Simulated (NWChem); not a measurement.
# the pair C3H2O···SiCl2, step by step

Wanted: the energy (singlet C3H2Cl2OSi, MP2/def2-SVP), then the energy (singlet C3H2O, MP2/def2-SVP), then a single-point energy (singlet SiCl2, MP2/def2-SVP), then a single-point energy (singlet C3H2O, MP2/def2-SVP), then a single-point energy (singlet SiCl2, MP2/def2-SVP) of C3H2Cl2OSi and its partners. 

The calculation is run with NWChem 7.3.0.

**1. Starting point**

C3H2Cl2OSi: 9 atoms, total charge 0, spin state singlet. The two molecules were placed rigidly side by side, at 1 times their contact distance; the pair isn't optimised.

Bond lengths: C1–C2 1.202 Å, C2–C3 1.444 Å, C3–O4 1.202 Å, Cl7–Si8 2.077 Å, Si8–Cl9 2.077 Å, C1–H5 1.066 Å, C3–H6 1.106 Å. Angles: C1–C2–C3 177.4°, C2–C3–O4 123.9°, Cl7–Si8–Cl9 101.3°, C2–C1–H5 178.9°, C2–C3–H6 114.4°, O4–C3–H6 121.7°.

**2. A single-point energy at MP2/def2-SVP (run 1)**

sp.nw

```
start sp
title "C3H2Cl2OSi energy"
memory stack 880 mb heap 220 mb global 1100 mb
geometry noautosym nocenter noautoz
  C     -0.369120     1.079000    -1.024120
  C     -0.103220     0.216300    -0.230920
  C      0.265780    -0.784200     0.742080
  O     -0.326120    -1.819200     0.897080
  H     -0.620320     1.833100    -1.733820
  H      1.152980    -0.525000     1.349680
  Cl    -5.428390     2.478290    -2.625380
  Si    -3.550460     3.299410    -2.287370
  Cl    -3.181410     4.232760    -4.106190
end
basis spherical bse
  * library def2-SVP
end
scf
  thresh 1e-08
  maxiter 80
  print low
end
mp2
  freeze core 19
  tight
end
task mp2 energy
```

On the command line:

```bash
$ nwchem sp.nw > sp.out
```

Standard output, shortened:

```text
[...]
  functions       =   120
[...]
  wavefunction    = RHF
[...]
         Total SCF energy =  -1397.006755672739
      One-electron energy =  -2669.426229579994
      Two-electron energy =    899.915584816864
 Nuclear repulsion energy =    372.503889090391
        Time for solution =     17.2s
[...]
          Total MP2 energy         -1397.902127187774
[...]
```

Run time: 22 s. Hardware: 1 thread of Intel Xeon Platinum 8488C (Sapphire Rapids), shared host; peak memory 0.49 GiB.

**3. C3H2O: the energy at MP2/def2-SVP (run 2)**

sp.nw

```
start sp
memory 2200 mb
charge 0

geometry units angstroms noautosym nocenter noautoz
   C    -0.369120    1.079000   -1.024120
   C    -0.103220    0.216300   -0.230920
   C     0.265780   -0.784200    0.742080
   O    -0.326120   -1.819200    0.897080
   H    -0.620320    1.833100   -1.733820
   H     1.152980   -0.525000    1.349680
end

basis spherical bse
   * library def2-SVP
end

scf
   thresh 1e-08
   maxiter 80
   noprint "final vectors analysis"
end

mp2
   freeze core 4
   tight
end

task mp2 energy
```

On the command line:

```bash
$ nwchem sp.nw > sp.out
```

Standard output, shortened:

```text
[...]
  functions       =    66
[...]
  wavefunction    = RHF
[...]
         Total SCF energy =   -189.394806238594
      One-electron energy =   -433.549118546391
      Two-electron energy =    154.883035017246
 Nuclear repulsion energy =     89.271277290550
        Time for solution =      4.0s
[...]
          Total MP2 energy          -189.948913941965
[...]
```

It took 5.4 s on 1 thread of Intel Xeon Platinum 8488C (Sapphire Rapids), shared host; peak memory 0.14 GiB.

**4. SiCl2: the energy at MP2/def2-SVP (run 3)**

cl2si.nw

```
start cl2si
title "Cl2Si energy"
memory stack 880 mb heap 220 mb global 1100 mb
charge 0

geometry units angstroms noautosym nocenter noautoz
   Cl    -5.428390     2.478290    -2.625380
   Si    -3.550460     3.299410    -2.287370
   Cl    -3.181410     4.232760    -4.106190
end

basis spherical bse
   * library def2-SVP
end

scf
   thresh 1e-08
   maxiter 80
   print low
end

mp2
   freeze core 15
   tight
end

task mp2 energy
```

On the command line:

```bash
$ nwchem cl2si.nw > cl2si.out
```

Standard output, shortened:

```text
[...]
  functions       =    54
[...]
  wavefunction    = RHF
[...]
         Total SCF energy =  -1207.613290427938
      One-electron energy =  -2007.534401627610
      Two-electron energy =    631.058982333239
 Nuclear repulsion energy =    168.862128866432
        Time for solution =      1.8s
[...]
          Total MP2 energy         -1207.952828827645
[...]
```

Run time: 2.8 s. Hardware: 1 thread of Intel Xeon Platinum 8488C (Sapphire Rapids), shared host; peak memory 0.11 GiB.

**5. C3H2O among ghost functions: a single-point energy at MP2/def2-SVP (with ghost functions) (run 4)**

mymol.nw

```
echo
start mymol
title "C3H2O"
memory 2200 mb
charge 0

geometry noautosym nocenter noautoz
C     -0.369120     1.079000    -1.024120
C     -0.103220     0.216300    -0.230920
C      0.265780    -0.784200     0.742080
O     -0.326120    -1.819200     0.897080
H     -0.620320     1.833100    -1.733820
H      1.152980    -0.525000     1.349680
bqCl    -5.428390     2.478290    -2.625380
bqSi    -3.550460     3.299410    -2.287370
bqCl    -3.181410     4.232760    -4.106190
end

basis spherical bse
C library def2-SVP
O library def2-SVP
H library def2-SVP
bqCl library Cl def2-SVP
bqSi library Si def2-SVP
end

scf
thresh 1e-08
maxiter 80
noprint "final vectors analysis"
end

mp2
freeze core 4
tight
end

task mp2 energy
```

On the command line:

```bash
$ nwchem mymol.nw > mymol.out
```

Standard output, shortened:

```text
[...]
  functions       =   120
[...]
  wavefunction    = RHF
[...]
         Total SCF energy =   -189.394906042508
      One-electron energy =   -433.544974409655
      Two-electron energy =    154.878791076597
 Nuclear repulsion energy =     89.271277290550
        Time for solution =     15.7s
[...]
          Total MP2 energy          -189.949114095268
[...]
```

Wall time 20 s (1 thread of Intel Xeon Platinum 8488C (Sapphire Rapids), shared host); peak memory 0.37 GiB.

**6. SiCl2 among ghost functions: a single-point energy at MP2/def2-SVP (with ghost functions) (run 5)**

mymol.nw

```
echo
start mymol
memory total 2200 mb
charge 0

geometry units angstroms noautosym nocenter noautoz
  Cl      -5.428390       2.478290      -2.625380
  Si      -3.550460       3.299410      -2.287370
  Cl      -3.181410       4.232760      -4.106190
  bqC     -0.369120     1.079000    -1.024120
  bqC     -0.103220     0.216300    -0.230920
  bqC      0.265780    -0.784200     0.742080
  bqO     -0.326120    -1.819200     0.897080
  bqH     -0.620320     1.833100    -1.733820
  bqH      1.152980    -0.525000     1.349680
end

basis spherical bse
  Cl library def2-SVP
  Si library def2-SVP
  bqC library C def2-SVP
  bqO library O def2-SVP
  bqH library H def2-SVP
end

scf
  thresh 1e-08
  maxiter 80
  print low
end

mp2
  freeze core 15
  tight
end

task mp2 energy
```

On the command line:

```bash
$ nwchem mymol.nw > mymol.out
```

Standard output, shortened:

```text
[...]
  functions       =   120
[...]
  wavefunction    = RHF
[...]
         Total SCF energy =  -1207.613658393696
      One-electron energy =  -2007.524153847839
      Two-electron energy =    631.048366587711
 Nuclear repulsion energy =    168.862128866432
        Time for solution =     11.2s
[...]
          Total MP2 energy         -1207.953439486424
[...]
```

Wall time 15 s (1 thread of Intel Xeon Platinum 8488C (Sapphire Rapids), shared host); peak memory 0.32 GiB.

**7. Summary of results**

```
                                                                                                                  quantity           value
                                                                                         run 1, MP2/def2-SVP: total energy  -1397.90213 Eh
                                                         run 1, MP2/def2-SVP: correlation energy (19 core orbitals frozen)      -895.4 mEh
                                                                                                       C3H2O: total energy   -189.94891 Eh
                                                                        C3H2O: correlation energy (4 core orbitals frozen)      -554.1 mEh
                                                                                                       SiCl2: total energy  -1207.95283 Eh
                                                                       SiCl2: correlation energy (15 core orbitals frozen)      -339.5 mEh
                                                                                 C3H2O among ghost functions: total energy   -189.94911 Eh
                                                  C3H2O among ghost functions: correlation energy (4 core orbitals frozen)      -554.2 mEh
                                                                                 SiCl2 among ghost functions: total energy  -1207.95344 Eh
                                                 SiCl2 among ghost functions: correlation energy (15 core orbitals frozen)      -339.8 mEh
              interaction energy of the rigid parts C3H2O and SiCl2 (parts in their own basis; closest atoms 3.32 Å apart)       -0.010 eV
interaction energy of the rigid parts C3H2O and SiCl2 (parts in the whole basis, counterpoise; closest atoms 3.32 Å apart)        0.012 eV
```

The interaction energy of the rigid parts C3H2O and SiCl2 (parts in their own basis; closest atoms 3.32 Å apart) is −0.01 eV (−1.0 kJ/mol). Without counterpoise this holds the superposition error of the basis. The interaction energy of the rigid parts C3H2O and SiCl2 (parts in the whole basis, counterpoise; closest atoms 3.32 Å apart) is 0.01 eV (0.3 kcal/mol). The basis-set superposition error is 2.1 kJ/mol. It is larger than the uncorrected attraction, which is thus an artefact of the basis.
